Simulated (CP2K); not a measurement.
# Two attempts at C2H6BN (SMILES [BH3-][N+]#CC)

Aim: a single-point energy of C2H6BN at MNDO.

Program for the calculation: CP2K 2026.2.

6 further runs of the same task are left out: 1 that didn't finish, 5 set aside as unsound or not needed.

### Step 1. The structure to begin with

The species is C2H6BN (10 atoms), meant as a singlet with charge 0. SMILES: `[BH3-][N+]#CC`. The coordinates come from a GFN2-xTB relaxation.

Bond lengths: B1–N2 1.465 Å, N2–C3 1.150 Å, C3–C4 1.433 Å, B1–H5 1.193 Å, B1–H6 1.193 Å, B1–H7 1.193 Å, C4–H8 1.090 Å, C4–H9 1.090 Å, C4–H10 1.090 Å. Some angles: B1–N2–C3 179.7°, N2–C3–C4 179.8°, N2–B1–H5 105.7°, N2–B1–H6 105.8°, N2–B1–H7 105.7°, C3–C4–H8 109.8°, C3–C4–H9 109.9°, C3–C4–H10 109.8°, H5–B1–H6 113.0°, H5–B1–H7 113.0°.

### Step 2. First attempt

job.inp reads:

```
&GLOBAL
    PROJECT job
    RUN_TYPE SINGLE_POINT
    PRINT_LEVEL MEDIUM
&END

&FORCE_EVAL
    METHOD Quickstep
    &DFT
        CHARGE 0
        MULTIPLICITY 1
        &QS
            METHOD MNDO
            EPS_DEFAULT 1.0E-10
            &SE
                &COULOMB
                    CUTOFF [angstrom] 50
                    RC_RANGE [angstrom] 0
                &END
                &EXCHANGE
                    CUTOFF [angstrom] 50
                    RC_RANGE [angstrom] 0
                &END
            &END
        &END
        &POISSON
            PERIODIC NONE
            POISSON_SOLVER ANALYTIC
        &END
        &SCF
            SCF_GUESS ATOMIC
            EPS_SCF 1.0E-07
            MAX_SCF 80
            ADDED_MOS 8
            &DIAGONALIZATION
                ALGORITHM STANDARD
            &END
            &MIXING
                METHOD DIRECT_P_MIXING
                ALPHA 0.4
            &END
        &END
        &PRINT
            &MOMENTS
                PERIODIC F
                REFERENCE COM
                MAX_MOMENT 1
            &END
            &MO ON
                ENERGIES T
                OCCUPATION_NUMBERS T
                NDIGITS 6
                &EACH
                    QS_SCF 0
                &END
                ADD_LAST NUMERIC
            &END
            &HIRSHFELD OFF
            &END
        &END
    &END
    &SUBSYS
        &CELL
            ABC [angstrom] 19.8 20.2 20.2
            PERIODIC NONE
        &END
        &COORD
            B      8.757690    11.486055     8.808260
            N      9.499420    10.567455     9.674860
            C     10.084080     9.844055    10.351220
            C     10.810150     8.943765    11.197760
            H      8.189580    10.795805     8.018320
            H      8.014600    12.081205     9.526990
            H      9.579710    12.189045     8.305300
            H     11.785400     8.730715    10.759580
            H     10.951120     9.391895    12.181680
            H     10.256050     8.010955    11.305740
        &END
    &END
&END
```

Run with:

```bash
$ OMP_NUM_THREADS=1 cp2k.psmp -i job.inp > job.out 2>&1
```

What it wrote:

```text
*******************************************************************************
 *   ___                                                                       *
 *  /   \                                                                      *
 * [ABORT]                                                                     *
 *  \___/               invalid value for enumeration:SINGLE_POINT             *
 *    |                                                                        *
 *  O/|                                                                        *
 * /| |                                                                        *
 * / \                                     input/input_enumeration_types.F:215 *
 *******************************************************************************

 ===== Routine Calling Stack =====

            4 val_create_parsing
            3 section_vals_parse
            2 section_vals_parse
            1 read_input
```

Run time: 0.99 s. Hardware: 1 thread of Intel Xeon Platinum 8375C at 2.90GHz (Ice Lake), shared host; peak memory 0.16 GiB.

### Step 3. Reading the log

The program refused the input.

The log says `\___/               invalid value for enumeration:SINGLE_POINT`. The fault: unknown run type.

### Step 4. The mended input

qs.inp reads:

```
&GLOBAL
  PROJECT qs
  RUN_TYPE ENERGY
  PRINT_LEVEL MEDIUM
&END GLOBAL

&FORCE_EVAL
  METHOD QS
  &DFT
    CHARGE 0
    MULTIPLICITY 1
    &QS
      METHOD MNDO
      EPS_DEFAULT 1.0E-10
      &SE
        &COULOMB
          CUTOFF [angstrom] 50
          RC_RANGE [angstrom] 0
        &END COULOMB
        &EXCHANGE
          CUTOFF [angstrom] 50
          RC_RANGE [angstrom] 0
        &END EXCHANGE
      &END SE
    &END QS
    &POISSON
      PERIODIC NONE
      POISSON_SOLVER ANALYTIC
    &END POISSON
    &SCF
      SCF_GUESS ATOMIC
      EPS_SCF 1.0E-07
      MAX_SCF 80
      ADDED_MOS 8
      &DIAGONALIZATION
        ALGORITHM STANDARD
      &END DIAGONALIZATION
      &MIXING
        METHOD DIRECT_P_MIXING
        ALPHA 0.4
      &END MIXING
    &END SCF
    &PRINT
      &MOMENTS
        PERIODIC F
        REFERENCE COM
        MAX_MOMENT 1
      &END MOMENTS
      &MO ON
        ENERGIES T
        OCCUPATION_NUMBERS T
        NDIGITS 6
        &EACH
          QS_SCF 0
        &END EACH
        ADD_LAST NUMERIC
      &END MO
      &HIRSHFELD OFF
      &END HIRSHFELD
    &END PRINT
  &END DFT
  &SUBSYS
    &CELL
      ABC [angstrom] 19.8 20.2 20.2
      PERIODIC NONE
    &END CELL
    &COORD
      B      8.757690    11.486055     8.808260
      N      9.499420    10.567455     9.674860
      C     10.084080     9.844055    10.351220
      C     10.810150     8.943765    11.197760
      H      8.189580    10.795805     8.018320
      H      8.014600    12.081205     9.526990
      H      9.579710    12.189045     8.305300
      H     11.785400     8.730715    10.759580
      H     10.951120     9.391895    12.181680
      H     10.256050     8.010955    11.305740
    &END COORD
  &END SUBSYS
&END FORCE_EVAL
```

Run with:

```bash
$ OMP_NUM_THREADS=1 cp2k.psmp -i qs.inp -o qs.out
```

What it wrote:

```text
CP2K| version string:                                       CP2K version 2026.2
[...]
 GLOBAL| Method name                                                        CP2K
[...]
 GLOBAL| Run type                                                         ENERGY
[...]
                             - Atoms:                                         10
[...]
                             - Spherical basis functions:                     22
[...]
 Number of electrons:                                                         22
[...]
     1 P_Mix/Diag. 0.40E+00    0.0     0.73777918       -15.4812640482 -1.55E+01
[...]
    15 DIIS/Diag.  0.56E-07    0.0     0.00000009       -22.7069736352 -7.53E-13
  *** SCF run converged in    15 steps ***
  Core-core repulsion energy [eV]:                           1269.33394702040459
  Core Hamiltonian energy [eV]:                              -929.15424811217895
  Two-electron integral energy [eV]:                        -1916.13574943237586
  Electronic energy [eV]:                                   -1887.22212282836676
  Total energy [eV]:                                         -617.88817580796217
  Atomic reference energy [eV]:                               618.48279152298267
  Heat of formation [kcal/mol]:                                13.71216522424219
[...]
 SE_DIPOLE| Moment [Debye]         -3.37895177       4.18669875      -3.93984801
 SE_DIPOLE| Derivative [a.u.]       0.00000000       0.00000000       0.00000000
 ENERGY| Total FORCE_EVAL ( QS ) energy [hartree]            -22.706973635193805
[...]
```

Wall time 1 s (1 thread of Intel Xeon Platinum 8375C at 2.90GHz (Ice Lake), shared host); peak memory 0.19 GiB.

### Step 5. Summary of results

At MNDO:

| quantity | value |
| --- | --- |
| total energy | -22.70697 Eh |
| dipole moment | 6.67 D |
| HOMO energy | -11.13 eV |
| LUMO energy | 0.03 eV |
| HOMO–LUMO gap | 11.17 eV |
| heat of formation | 13.7 kcal/mol |
